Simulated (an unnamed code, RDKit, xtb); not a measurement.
# C5H13BO: which of the isomers drawn lies lowest?, part 2 of 2

A sample of isomers of C5H13BO is drawn. Aim: find which of them has the lowest free energy at 298.15 K, then its properties. The sample is small against all isomers, and the most stable one of this formula need not be in it.

xtb, the unnamed code and PySCF; isolated molecules.

### Step 9. The final energy

Single points at CCSD(T)/def2-SVP + MP2/def2-TZVPP - MP2/def2-SVP on the refined geometries decide the order.

c810b, CCSD(T)/def2-SVP:

File input.yaml:

```yaml
crystal:
  periodic: [false, false, false]
  atoms:
    - {symbol: C, position_ang: [1.706627, -1.128304, 1.268748]}
    - {symbol: C, position_ang: [2.112954, -2.468590, -1.341615]}
    - {symbol: C, position_ang: [0.255827, -0.611801, -2.278587]}
    - {symbol: C, position_ang: [-0.413420, 0.721727, -1.927135]}
    - {symbol: C, position_ang: [-0.781602, -1.658290, -2.741713]}
    - {symbol: B, position_ang: [1.142202, -1.235956, -1.113115]}
    - {symbol: O, position_ang: [1.009137, -0.663678, 0.125592]}
    - {symbol: H, position_ang: [1.420005, -0.495987, 2.132336]}
    - {symbol: H, position_ang: [1.452861, -2.184239, 1.506529]}
    - {symbol: H, position_ang: [2.808375, -1.062145, 1.135249]}
    - {symbol: H, position_ang: [3.154752, -2.209839, -1.049474]}
    - {symbol: H, position_ang: [2.134734, -2.823341, -2.390112]}
    - {symbol: H, position_ang: [1.829140, -3.330055, -0.697537]}
    - {symbol: H, position_ang: [0.951852, -0.449750, -3.137172]}
    - {symbol: H, position_ang: [-1.008015, 1.120077, -2.776896]}
    - {symbol: H, position_ang: [-1.100000, 0.605200, -1.063100]}
    - {symbol: H, position_ang: [0.330436, 1.492749, -1.641999]}
    - {symbol: H, position_ang: [-0.310777, -2.621249, -3.028329]}
    - {symbol: H, position_ang: [-1.516647, -1.874178, -1.936985]}
    - {symbol: H, position_ang: [-1.358533, -1.295666, -3.619354]}
basis:
  gaussian:
    orbitals: def2-SVP
correlation:
  method: ccsd_t
  frozen_orbitals: {B: 1, H: 0, O: 1, C: 1}
```

The run is started by

```sh
$ dft run input.yaml --threads 4 --pin off --max-ram 7830MiB --events-out events.jsonl --progress --plain --runs-dir runs
```

Log, shortened:

```text
Warning: RAYON_NUM_THREADS=4 ignored (pool sized by the plan → 4); use --threads N
Functional definition: HF
  name "HF"
[...]
1685 factors; integrals over basis functions are off by at most 1.1e-3 eV
[...]
mean field -8062.57497593 eV, -296.2941653557 hartree, gradient 8.8e-7 eV, S^2 0.000000; 0 other end points of the search recorded, 0 dependent functions left out
7 core orbitals not correlated: weight in the atoms' cores, before any rotation towards them, 1.000 or more for the frozen orbitals, at most 0.000 for the correlated occupied ones
reference -8062.57497593 eV, -296.2941653557 hartree; 21, 21 occupied and 135, 135 virtual orbitals, 1685 factors
second order -27.01776061 eV of doubles, -0.00000000 eV of singles
cycle   1  -28.47139919 eV  change    -1.5e0 eV  update   1.1e-1
[...]
cycle   9  -29.35245016 eV  change   -6.2e-7 eV  update   1.9e-5
perturbative correction -0.85835366 eV, -0.0315439151 hartree
Total energy: -8092.78577975 eV, -297.4043919186 hartree
```

Wall time 61 s (4 threads of Arm Neoverse V1, shared host); peak memory 1.9 GiB.

### Step 10. c810b at MP2/def2-TZVPP

File input.yaml:

```yaml
crystal:
  periodic: [false, false, false]
  atoms:
    - symbol: C
      position_ang: [1.706627, -1.128304, 1.268748]
    - symbol: C
      position_ang: [2.112954, -2.468590, -1.341615]
    - symbol: C
      position_ang: [0.255827, -0.611801, -2.278587]
    - symbol: C
      position_ang: [-0.413420, 0.721727, -1.927135]
    - symbol: C
      position_ang: [-0.781602, -1.658290, -2.741713]
    - symbol: B
      position_ang: [1.142202, -1.235956, -1.113115]
    - symbol: O
      position_ang: [1.009137, -0.663678, 0.125592]
    - symbol: H
      position_ang: [1.420005, -0.495987, 2.132336]
    - symbol: H
      position_ang: [1.452861, -2.184239, 1.506529]
    - symbol: H
      position_ang: [2.808375, -1.062145, 1.135249]
    - symbol: H
      position_ang: [3.154752, -2.209839, -1.049474]
    - symbol: H
      position_ang: [2.134734, -2.823341, -2.390112]
    - symbol: H
      position_ang: [1.829140, -3.330055, -0.697537]
    - symbol: H
      position_ang: [0.951852, -0.449750, -3.137172]
    - symbol: H
      position_ang: [-1.008015, 1.120077, -2.776896]
    - symbol: H
      position_ang: [-1.100000, 0.605200, -1.063100]
    - symbol: H
      position_ang: [0.330436, 1.492749, -1.641999]
    - symbol: H
      position_ang: [-0.310777, -2.621249, -3.028329]
    - symbol: H
      position_ang: [-1.516647, -1.874178, -1.936985]
    - symbol: H
      position_ang: [-1.358533, -1.295666, -3.619354]
basis:
  gaussian: {orbitals: def2-TZVPP}
correlation: {method: mp2, frozen_orbitals: {B: 1, H: 0, O: 1, C: 1}}
```

The run is started by

```sh
$ dft run input.yaml --threads 4 --pin off --max-ram 7830MiB --events-out events.jsonl --progress --plain --runs-dir runs
```

Log:

```text
Warning: RAYON_NUM_THREADS=4 ignored (pool sized by the plan → 4); use --threads N
[... 2 set-up lines as earlier in the session ...]
  exchange = exact_x
  correlation = 0
2331 factors; integrals over basis functions are off by at most 1.2e-3 eV
mean field evaluation 1: about -8065.1807 eV, gradient 4.8e1 eV
mean field evaluation 2: about -8065.4708 eV, gradient 4.8e1 eV
mean field evaluation 4: about -8071.3866 eV, gradient 5.8e0 eV
mean field evaluation 8: about -8071.4843 eV, gradient 3.1e-1 eV
mean field -8071.48459487 eV, -296.6215878126 hartree, gradient 2.0e-6 eV, S^2 0.000000; 0 other end points of the search recorded, 0 dependent functions left out
7 core orbitals not correlated: weight in the atoms' cores, before any rotation towards them, 1.000 or more for the frozen orbitals, at most 0.000 for the correlated occupied ones
reference -8071.48459487 eV, -296.6215878126 hartree; 21, 21 occupied and 371, 371 virtual orbitals, 2331 factors
second order -33.24017029 eV of doubles, -0.00000000 eV of singles
Total energy: -8104.72476516 eV, -297.8431415397 hartree
```

Run time: 12 s. Hardware: 4 threads of Arm Neoverse V1, shared host; peak memory 1.7 GiB.

### Step 11. c525b at CCSD(T)/def2-SVP

File input.yaml:

```yaml
crystal:
  periodic: [false, false, false]
  atoms:
    - {symbol: C, position_ang: [0.963506, 1.719444, -2.244486]}
    - {symbol: C, position_ang: [-0.129273, 2.018820, -1.231255]}
    - {symbol: C, position_ang: [-1.131739, -1.001810, 1.005634]}
    - {symbol: C, position_ang: [-2.374892, -0.930072, 1.910896]}
    - {symbol: C, position_ang: [-1.024193, -2.381553, 0.326186]}
    - {symbol: B, position_ang: [-1.183712, 0.122010, -0.104369]}
    - {symbol: O, position_ang: [-0.164468, 1.010363, -0.217793]}
    - {symbol: H, position_ang: [1.037147, 2.538787, -2.987693]}
    - {symbol: H, position_ang: [1.946283, 1.615279, -1.742765]}
    - {symbol: H, position_ang: [0.752087, 0.776471, -2.788307]}
    - {symbol: H, position_ang: [0.067893, 2.986230, -0.721410]}
    - {symbol: H, position_ang: [-1.123648, 2.089913, -1.726332]}
    - {symbol: H, position_ang: [-2.131681, 0.203377, -0.884399]}
    - {symbol: H, position_ang: [-0.223310, -0.842937, 1.628303]}
    - {symbol: H, position_ang: [-2.363903, -1.735501, 2.676782]}
    - {symbol: H, position_ang: [-3.309157, -1.049349, 1.321593]}
    - {symbol: H, position_ang: [-2.444501, 0.037995, 2.448848]}
    - {symbol: H, position_ang: [-1.891249, -2.570634, -0.342450]}
    - {symbol: H, position_ang: [-0.104485, -2.474214, -0.287841]}
    - {symbol: H, position_ang: [-1.005521, -3.199810, 1.078306]}
basis:
  gaussian:
    orbitals: def2-SVP
correlation:
  method: ccsd_t
  frozen_orbitals: {B: 1, H: 0, O: 1, C: 1}
```

The run is started by

```sh
$ dft run input.yaml --threads 4 --pin off --max-ram 7830MiB --events-out events.jsonl --progress --plain --runs-dir runs
```

Log, shortened:

```text
Warning: RAYON_NUM_THREADS=4 ignored (pool sized by the plan → 4); use --threads N
[... 2 set-up lines as earlier in the session ...]
[...]
1684 factors; integrals over basis functions are off by at most 1.1e-3 eV
[...]
mean field -8062.32722858 eV, -296.2850608085 hartree, gradient 7.9e-7 eV, S^2 0.000000; 0 other end points of the search recorded, 0 dependent functions left out
7 core orbitals not correlated: weight in the atoms' cores, before any rotation towards them, 1.000 or more for the frozen orbitals, at most 0.000 for the correlated occupied ones
reference -8062.32722858 eV, -296.2850608085 hartree; 21, 21 occupied and 135, 135 virtual orbitals, 1684 factors
second order -26.97979575 eV of doubles, -0.00000000 eV of singles
cycle   1  -28.42965949 eV  change    -1.4e0 eV  update   1.1e-1
[...]
cycle   9  -29.33122691 eV  change    3.6e-9 eV  update   1.9e-5
perturbative correction -0.85885190 eV, -0.0315622253 hartree
Total energy: -8092.51730739 eV, -297.3945257415 hartree
```

It took 61 s on 4 threads of Arm Neoverse V1, shared host; peak memory 1.9 GiB.

### Step 12. The ranking

Energies in kcal/mol from c810b; G adds the thermal terms to the CCSD(T)/def2-SVP + MP2/def2-TZVPP - MP2/def2-SVP energy. The columns left of the relaxed level are at the tight-binding geometries.

```csv
label,SMILES,spin,GFN2-xTB,HF/STO-3G,r2SCAN-D4/def2-SVP,PBE-D3(BJ)/def2-SVP,HF/def2-SVP,MP2/def2-SVP,CCSD(T)/def2-SVP + MP2/def2-TZVPP - MP2/def2-SVP,G,share at equilibrium,T1
c810b,COB(C)C(C)C,singlet,0.0,0.0,0.0,0.0,0.0,0.0,0.0,0.0,100.0 %,0.011
c525b,CCOBC(C)C,singlet,-5.3,5.7,8.2,7.1,5.7,6.6,7.2,7.4,< 0.1 %,0.011
c856c,COBCC(C)C,singlet,-6.0,7.0,8.3,7.8,7.0,6.9,7.7,7.9,< 0.1 %,0.011
```

Lowest found: c810b, `COB(C)C(C)C`, a singlet. Some bond lengths: C3–C4 1.533 Å, C3–C5 1.545 Å, C2–B6 1.586 Å, C3–B6 1.592 Å, C1–O7 1.417 Å, B6–O7 1.371 Å, C1–H8 1.108 Å, C1–H9 1.112 Å, C1–H10 1.112 Å, C2–H11 1.112 Å, C2–H12 1.107 Å, C2–H13 1.112 Å, C3–H14 1.117 Å, C4–H15 1.111 Å, C4–H16 1.110 Å, C4–H17 1.109 Å. Some angles: C4–C3–C5 111.4°, C4–C3–B6 114.6°, C5–C3–B6 109.1°, C2–B6–C3 122.7°, C2–B6–O7 120.9°, C3–B6–O7 116.3°, C1–O7–B6 123.0°, C3–C4–H15 111.7°, C3–C4–H16 110.9°, C3–C4–H17 111.8°.

```xyz
20

C     1.7066   -1.1283    1.2687
C     2.1130   -2.4686   -1.3416
C     0.2558   -0.6118   -2.2786
C    -0.4134    0.7217   -1.9271
C    -0.7816   -1.6583   -2.7417
B     1.1422   -1.2360   -1.1131
O     1.0091   -0.6637    0.1256
H     1.4200   -0.4960    2.1323
H     1.4529   -2.1842    1.5065
H     2.8084   -1.0621    1.1352
H     3.1548   -2.2098   -1.0495
H     2.1347   -2.8233   -2.3901
H     1.8291   -3.3301   -0.6975
H     0.9519   -0.4497   -3.1372
H    -1.0080    1.1201   -2.7769
H    -1.1000    0.6052   -1.0631
H     0.3304    1.4927   -1.6420
H    -0.3108   -2.6212   -3.0283
H    -1.5166   -1.8742   -1.9370
H    -1.3585   -1.2957   -3.6194
```

### Step 13. What came out

The summary covers parts 1 to 2.

```
                                 quantity                                                                     value
                   lowest structure found                                                      COB(C)C(C)C, singlet
                            next finalist                              CCOBC(C)C, singlet, 7.4 kcal/mol higher in G
share at equilibrium, among the finalists                                                                   100.0 %
                                   funnel  50 starts, 47 minima at GFN2-xTB, 16 screening runs, 5 relaxed, 3 ranked
```

What this shows: `COB(C)C(C)C` comes out lowest. Among the finalists first place is clear (7.4 kcal/mol); structures outside the list aren't covered. HF/STO-3G, r2SCAN-D4/def2-SVP, PBE-D3(BJ)/def2-SVP, HF/def2-SVP and MP2/def2-SVP already put its bonding pattern lowest among the structures in one piece; GFN2-xTB favours the singlet BO[C@H](C)C(C)C (c360b, not a finalist). 10 minima inside the window were never screened. The search is not exhaustive (a finite list of starts, one conformer a finalist), so a lower isomer can't be ruled out. Only 14 drawn patterns were tried, so whole families of isomers are missing, and the result ranks this sample alone. The lowest isomer need not be the one that is made and kept in a bottle, which depends on barriers.
